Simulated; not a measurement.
# PbSe: band gap under strain, part 2 of 2

Plane waves, PAW.

**7. -3.1 % shear in the xy plane: HSE06**

Input file input.yaml:

```yaml
crystal:
  lattice:
    - [-0.04864706, 3.0887022202, 3.0887022202]
    - [3.0887022202, -0.04864706, 3.0887022202]
    - [3.0400551602, 3.0400551602, 0.0]
  atoms:
    - { symbol: Pb, position: [0.0, 0.0, 0.0] }
    - { symbol: Se, position: [0.5, 0.5, 0.5] }
kpoints:
  mp_grid: { grid: [6, 6, 6] }
  band_path:
    path:
      - [0.0, 0.0, 0.0]
      - [0.5, 0.0, 0.5]
      - [0.625, 0.25, 0.625]
      - [0.375, 0.375, 0.75]
      - [0.5, 0.5, 0.5]
      - [0.5, 0.25, 0.75]
    npoints: 1
hamiltonian:
  xc: hse06
scf:
  occupations: { method: fixed }
  n_extra_bands: 4
output:
  forces: true
  stress: true
  eigenvalues: true
```

Log, shortened:

```text
Warning: output.stress: scf.convergence.dr2_threshold = 1e-7 eV (the SCF's general default) is looser than the 2e-10 eV advised for a printed stress (1e-10 eV for each atom of the cell: 2). What an SCF threshold leaves in a stress goes as its square root, and in the free energy as the [...]
Warning: output.stress: scf.exx.energy_threshold = 1e-6 eV is looser than the 2e-8 eV advised for a stress under a hybrid functional (1e-8 eV for each atom of the cell: 2). Every SCF of the exchange loop can meet its threshold on dr2 while the loop round them stops early: no threshold on [...]
Warning: RAYON_NUM_THREADS=4 ignored (pool sized by the plan → 4); use --threads N
scf.n_extra_bands = 4 over 15 filled bands (N_el = 30.0): the run solves 19 bands
[...]
Pseudopotentials: kind: paw
Pseudopotential: Pb, paw, valence charge 14, recommended cutoff 420 eV (normal), Pb.paw
Pseudopotential: Se, paw, valence charge 16, recommended cutoff 420 eV (normal), Se.paw
Functional definition: HSE06
[...]
davidson cushion auto → on  (no smearing: the cushion is to keep the highest requested band from converging to the state above it; pin scf.eigensolver.cushion to override)
[...]
hybrid outer 2: dexx = +3.598e-7 eV, tail = 1.38e-8 eV, Δε = 1.90e-3 eV (about 5.75e-5 eV left of the loop's levels)
NSCF: frozen V_eff on 6 k-points
hybrid SCF converged: 2 outer / 11 inner (+4 warm-up), last move |dexx| = 3.60e-7 eV, tail = 1.38e-8 eV
Stability not checked: this state was not tested for a lower state beside it, because the functional holds exact exchange (a hybrid, or Hartree-Fock), whose exchange loop this test does not read (fock_operator; see scf.lower_state_search)
Free energy (F): -17381.742040 eV
Frozen-core exchange: fock
[...]
E sigma→0 (E₀):  -17381.742040 eV
Fermi energy:    8.369945 eV
[...]
--- Forces (eV/Å), atoms counted from 1 ---
  atom   1  Pb     0.00000000     0.00000000    -0.00000000
  atom   2  Se     0.00000000     0.00000000    -0.00000000
[...]
--- Stress (GPa, compression-positive) ---
       -0.167780       0.604414      -0.000000
        0.604414      -0.167780      -0.000000
       -0.000000      -0.000000      -0.192519
  P = ⅓ Tr σ = -0.1760 GPa (-1.760 kbar)
--- Band table (eV; the first three rows and the last of 46) ---
  k-point 0: bands = ["-42.7007", "-42.6986", "-42.6981", "-42.6933", "-42.6926", "-10.3043", "-10.2998", "-10.2946", "-10.2912", "-10.2892", "-6.4656", "1.6224", "6.1226", "6.2456", "6.3798", "13.7030", "13.7181", "13.7610", "15.3133"]
[...]
```

Run time: 71 s. Hardware: 4 threads of an Arm CPU, shared host; peak memory 2.2 GiB.

The HSE06 gap is 0.63 eV and indirect ((0.00, -0.50, 0.00) to L), with 0.78 eV as the least direct one.

**8. +3.3 % biaxial strain in x and y, z held: PBE**

The symmetry is I4/mmm (No. 139, tetragonal); conventional cell a = 4.513 Å, c = 6.177 Å, 31.45 Å³ an atom. Pb has 6 Se at 3.09–3.19 Å; Se has 6 Pb at 3.09–3.19 Å.

Input file input.yaml:

```yaml
crystal:
  lattice:
    - [0.0, 3.1909382637, 3.0887022202]
    - [3.1909382637, 0.0, 3.0887022202]
    - [3.1909382637, 3.1909382637, 0.0]
  atoms:
    - { symbol: Pb, position: [0.0, 0.0, 0.0] }
    - { symbol: Se, position: [0.5, 0.5, 0.5] }
kpoints:
  mp_grid: { grid: [8, 8, 8] }
  band_path:
    path:
      - [0.0, 0.0, 0.0]
      - [0.5, 0.0, 0.5]
      - [0.625, 0.25, 0.625]
      - [0.375, 0.375, 0.75]
      - [0.5, 0.5, 0.5]
      - [0.5, 0.25, 0.75]
    npoints: 1
hamiltonian:
  xc: pbe
scf:
  occupations: { method: fermi_dirac, width: 0.02 }
  n_extra_bands: 4
output:
  forces: true
  stress: true
  eigenvalues: true
```

Log:

```text
Warning: RAYON_NUM_THREADS=4 ignored (pool sized by the plan → 4); use --threads N
scf.n_extra_bands = 4 over 15 filled bands (N_el = 30.0): the run solves 19 bands
[... 9 set-up lines as earlier in the session ...]
Crystal: 2 atoms, lattice volume = 62.899 Å³
Basis set: ecut = 420 eV, 1235 PW (Γ), exchange–correlation on 60×60×64 points (8 copies of the dense FFT grid, shifted against one another)
Bands: 19, of which v1, the nominal top of the filled ones, is band 15 counted from 1 (14 counted from 0)
Symmetry: 16 space group operations
Space group: I4/mmm (ITA 139), of the structure as read, at distance tolerance 4.0e-5 Å
k-points: 59 of 512
[... 8 set-up lines as earlier in the session ...]
SCF iter   1: F=—  HF=-17376.594292 eV  |F-HF|=—  |Δ(HF+E_count)|=         —  Δρ=6.54e-4  dr2=3.24e-4  ethr=1.77e-3  ⟨swp⟩=6.4  Hψ=5405  notcnv=0
preconditioner: auto → none  [insulator: Δε(μ)=0.535 eV  Ē_g=15.039 eV  σ=0.020 eV  W_gap=1.00  n_scr=14 (ndim 8)  ℏωp=20.9 eV  f_vac=0.031  D(μ)=0.00/eV (n_scr^D=0)  ε∞_Penn≈2.9]
SCF iter   2: F=—  HF=-17376.593507 eV  |F-HF|=—  |Δ(HF+E_count)|=   7.85e-4  Δρ=3.97e-4  dr2=5.83e-5  ethr=1.08e-6  ⟨swp⟩=2.3  Hψ=2686  notcnv=0
SCF iter   3: F=—  HF=-17376.593505 eV  |F-HF|=—  |Δ(HF+E_count)|=   1.89e-6  Δρ=1.94e-4  dr2=1.38e-5  ethr=1.94e-7  ⟨swp⟩=2.0  Hψ=2006  notcnv=0
SCF iter   4: F=—  HF=-17376.593521 eV  |F-HF|=—  |Δ(HF+E_count)|=   1.54e-5  Δρ=7.84e-5  dr2=5.37e-6  ethr=4.60e-8  ⟨swp⟩=2.0  Hψ=1711  notcnv=0
SCF iter   5: F=—  HF=-17376.593519 eV  |F-HF|=—  |Δ(HF+E_count)|=   1.94e-6  Δρ=2.33e-5  dr2=3.61e-7  ethr=1.79e-8  ⟨swp⟩=2.0  Hψ=1690  notcnv=0
SCF iter   6: F=-17376.593519 eV  HF=-17376.593519 eV  |F-HF|=6.77e-10  |Δ(HF+E_count)|=   6.08e-8  Δρ=2.94e-6  dr2=3.93e-9  ethr=3.33e-10  ⟨swp⟩=5.9  Hψ=5280  notcnv=0
SCF 1 converged in 6 iterations: F = -17376.593519 eV  dr2 = 3.93e-9
NSCF: frozen V_eff on 6 k-points
SCF converged after 6 iterations
Free energy (F): -17376.593519 eV
Harris-Foulkes:  -17376.593519 eV  (|F-HF|=6.77e-10)
Internal energy: -17376.593519 eV  (E = F + TS)
E sigma→0 (E₀):  -17376.593519 eV
Entropy (-TS):   -0.000000 eV (-0.000 meV/atom)
Fermi energy:    7.824762 eV
--- Per-component energies (eV) ---
  E_band       = -459.347421
  E_kinetic    = 403.755706
  E_local      = -3676.524756  (includes V_loc(G=0)·N_el)
  E_nonlocal   = -245.901188
  E_hartree    = 1700.657938
  E_xc         = -324.695100
  E_vxc        = -229.998283  (∫ρ·V_xc dr)
  E_paw        = -12314.660304  (= ΣΔE_a)
  E_vpaw       = -111.995881  (= ΣTr[D̂ρ^β])
  E_aug_tail   = -0.000512  (compensation charges beyond the density's cutoff)
  E_ewald      = -2919.225303
  E_smearing   = -0.000000  (= −TS)
  E_closure    = 0.000000  (closes the sum)
  Σ components = -17376.593519   (vs F -17376.593519, Δ=0.00e0)
--- Forces (eV/Å), atoms counted from 1 ---
  atom   1  Pb    -0.00000000     0.00000000     0.00000000
  atom   2  Se     0.00000000    -0.00000000     0.00000000
  max |Σ_I F_I| component: 1.18e-30 eV/Å
--- Stress (GPa, compression-positive) ---
       -2.751192       0.000000       0.000000
        0.000000      -2.751192       0.000000
        0.000000       0.000000       0.100091
  P = ⅓ Tr σ = -1.8008 GPa (-18.008 kbar)
--- Band table (eV; the first three rows and the last of 59) ---
  k-point 0: bands = ["-39.2788", "-39.2770", "-39.2765", "-39.2765", "-39.2755", "-9.1373", "-9.1320", "-9.1258", "-9.1258", "-9.1137", "-5.2744", "1.1633", "5.9208", "6.2016", "6.2016", "11.8696", "11.8696", "12.5638", "14.2425"]
  k-point 1: bands = ["-39.2788", "-39.2770", "-39.2765", "-39.2765", "-39.2755", "-9.1361", "-9.1334", "-9.1245", "-9.1228", "-9.1150", "-5.1753", "0.8786", "6.0276", "6.2222", "6.3335", "11.0398", "11.3350", "11.8573", "14.1087"]
  k-point 2: bands = ["-39.2788", "-39.2770", "-39.2765", "-39.2765", "-39.2755", "-9.1380", "-9.1348", "-9.1243", "-9.1143", "-9.1141", "-4.9070", "0.2194", "6.2075", "6.2870", "6.7111", "9.7277", "10.4002", "10.7593", "14.2579"]
  k-point 58: bands = ["-39.2788", "-39.2770", "-39.2765", "-39.2765", "-39.2756", "-9.1963", "-9.1504", "-9.1169", "-9.0930", "-9.0930", "-4.0852", "0.2869", "3.2962", "4.8688", "4.8688", "11.5871", "12.7493", "12.7493", "13.5145"]
```

Run time: 1.8 s. Hardware: 4 threads of an Arm CPU, shared host; peak memory 0.39 GiB.

Gap with PBE: 0.53 eV, direct (L).

Band energies at the special points (eV, zero at the top of v, the last band that the electrons fill by count):

| point | v−1 | v | c | c+1 |
| --- | --- | --- | --- | --- |
| Γ | -1.36 | -1.36 | 4.31 | 4.31 |
| X | -2.80 | -2.47 | 4.15 | 5.00 |
| U | -2.18 | -1.94 | 3.29 | 4.03 |
| K | -2.25 | -2.08 | 3.33 | 3.88 |
| L | -1.08 | 0.00 | 0.53 | 1.83 |
| W | -3.54 | -0.65 | 1.94 | 4.80 |

**9. +3.3 % biaxial strain in x and y, z held: r2SCAN**

input.yaml: that of step 8 with these lines changed.

```diff
@@ -20,5 +20,5 @@
 hamiltonian:
-  xc: pbe
+  xc: r2scan
 scf:
-  occupations: { method: fermi_dirac, width: 0.02 }
+  occupations: { method: fixed }
   n_extra_bands: 4
```

Log, shortened:

```text
Warning: RAYON_NUM_THREADS=4 ignored (pool sized by the plan → 4); use --threads N
scf.n_extra_bands = 4 over 15 filled bands (N_el = 30.0): the run solves 19 bands
[...]
[... 4 set-up lines as earlier in the session ...]
[...]
Crystal: 2 atoms, lattice volume = 62.899 Å³
Basis set: ecut = 500 eV, 1575 PW (Γ), exchange–correlation on 144×144×144 points (64 copies of the dense FFT grid, shifted against one another)
Bands: 19, of which v1, the nominal top of the filled ones, is band 15 counted from 1 (14 counted from 0)
[... 2 set-up lines as earlier in the session ...]
k-points: 59 of 512
[...]
SCF iter   6: F=-17400.283274 eV  HF=-17400.283274 eV  |F-HF|=5.43e-8  |Δ(HF+E_count)|=   8.91e-7  Δρ=1.37e-5  dr2=5.75e-8  dr2_τ=2.33e-9  ethr=3.33e-10  ⟨swp⟩=5.9  Hψ=6463  notcnv=0
[...]
NSCF: frozen V_eff on 6 k-points
SCF converged after 6 iterations
Free energy (F): -17400.283274 eV
[...]
E sigma→0 (E₀):  -17400.283274 eV
Fermi energy:    7.387002 eV
[...]
--- Forces (eV/Å), atoms counted from 1 ---
  atom   1  Pb    -0.00000000     0.00000000     0.00000000
  atom   2  Se     0.00000000    -0.00000000     0.00000000
[...]
--- Stress (GPa, compression-positive) ---
       -3.725973       0.000000       0.000000
        0.000000      -3.725973       0.000000
        0.000000       0.000000      -0.848447
  P = ⅓ Tr σ = -2.7668 GPa (-27.668 kbar)
--- Band table (eV; the first three rows and the last of 59) ---
  k-point 0: bands = ["-40.2319", "-40.2294", "-40.2283", "-40.2283", "-40.2270", "-9.9734", "-9.9640", "-9.9607", "-9.9607", "-9.9442", "-5.9546", "0.9413", "5.6246", "5.9143", "5.9143", "12.0178", "12.0178", "12.7384", "14.5181"]
[...]
```

Run time: 4.8 s. Hardware: 4 threads of an Arm CPU, shared host; peak memory 0.6 GiB.

The r2SCAN gap is 0.82 eV, direct at L.

Stress along x, y, z: -3.73, -3.73, -0.85 GPa (compression positive).

**10. +3.3 % biaxial strain in x and y, z held: HSE06**

input.yaml: that of step 9 with these lines changed.

```diff
@@ -9,3 +9,3 @@
 kpoints:
-  mp_grid: { grid: [8, 8, 8] }
+  mp_grid: { grid: [6, 6, 6] }
   band_path:
@@ -20,3 +20,3 @@
 hamiltonian:
-  xc: r2scan
+  xc: hse06
 scf:
```

Log, shortened:

```text
Warning: output.stress: scf.convergence.dr2_threshold = 1e-7 eV (the SCF's general default) is looser than the 2e-10 eV advised for a printed stress (1e-10 eV for each atom of the cell: 2). What an SCF threshold leaves in a stress goes as its square root, and in the free energy as the [...]
Warning: output.stress: scf.exx.energy_threshold = 1e-6 eV is looser than the 2e-8 eV advised for a stress under a hybrid functional (1e-8 eV for each atom of the cell: 2). Every SCF of the exchange loop can meet its threshold on dr2 while the loop round them stops early: no threshold on [...]
Warning: RAYON_NUM_THREADS=4 ignored (pool sized by the plan → 4); use --threads N
scf.n_extra_bands = 4 over 15 filled bands (N_el = 30.0): the run solves 19 bands
[...]
[... 4 set-up lines as earlier in the session ...]
[...]
davidson cushion auto → on  (no smearing: the cushion is to keep the highest requested band from converging to the state above it; pin scf.eigensolver.cushion to override)
[...]
hybrid outer 2: dexx = +3.587e-7 eV, tail = 1.36e-8 eV, Δε = 2.00e-3 eV (about 5.92e-5 eV left of the loop's levels)
NSCF: frozen V_eff on 6 k-points
hybrid SCF converged: 2 outer / 11 inner (+3 warm-up), last move |dexx| = 3.59e-7 eV, tail = 1.36e-8 eV
Stability not checked: this state was not tested for a lower state beside it, because the functional holds exact exchange (a hybrid, or Hartree-Fock), whose exchange loop this test does not read (fock_operator; see scf.lower_state_search)
Free energy (F): -17381.692509 eV
Frozen-core exchange: fock
[...]
E sigma→0 (E₀):  -17381.692509 eV
Fermi energy:    7.252117 eV
[...]
--- Forces (eV/Å), atoms counted from 1 ---
  atom   1  Pb    -0.00000000     0.00000000     0.00000000
  atom   2  Se    -0.00000000     0.00000000     0.00000000
[...]
--- Stress (GPa, compression-positive) ---
       -3.805115       0.000000       0.000000
        0.000000      -3.805115       0.000000
        0.000000       0.000000      -0.992620
  P = ⅓ Tr σ = -2.8676 GPa (-28.676 kbar)
--- Band table (eV; the first three rows and the last of 30) ---
  k-point 0: bands = ["-43.4428", "-43.4404", "-43.4393", "-43.4393", "-43.4380", "-11.2394", "-11.2353", "-11.2231", "-11.2231", "-11.2219", "-6.9258", "0.5156", "5.3305", "5.6421", "5.6421", "12.3264", "12.3264", "13.0527", "14.5833"]
[...]
```

Wall time 63 s (4 threads of an Arm CPU, shared host); peak memory 2.2 GiB.

HSE06 gives a direct gap of 0.98 eV at L.

**11. Gaps side by side**

This closing draws on all 2 parts.

Least gap in eV (negative: overlap):

| state | PBE | r2SCAN | HSE06 |
| --- | --- | --- | --- |
| +4.7 % equal strain in all directions | 0.72 | 1.02 | 1.19 |
| -3.1 % shear in the xy plane | 0.23 | 0.51 | 0.63 |
| +3.3 % biaxial strain in x and y, z held | 0.53 | 0.82 | 0.98 |

What this shows: Where both were run, the HSE06 gap lies +0.40 to +0.48 eV from PBE's, each on its own k points. In PBE the gap is least under -3.1 % shear in the xy plane (0.23 eV) and largest under +4.7 % equal strain in all directions (0.72 eV). Spin-orbit coupling is left out of the table, though the cell holds Pb (Z = 82); in an element this heavy it can shift bands and gaps by tenths of an eV.
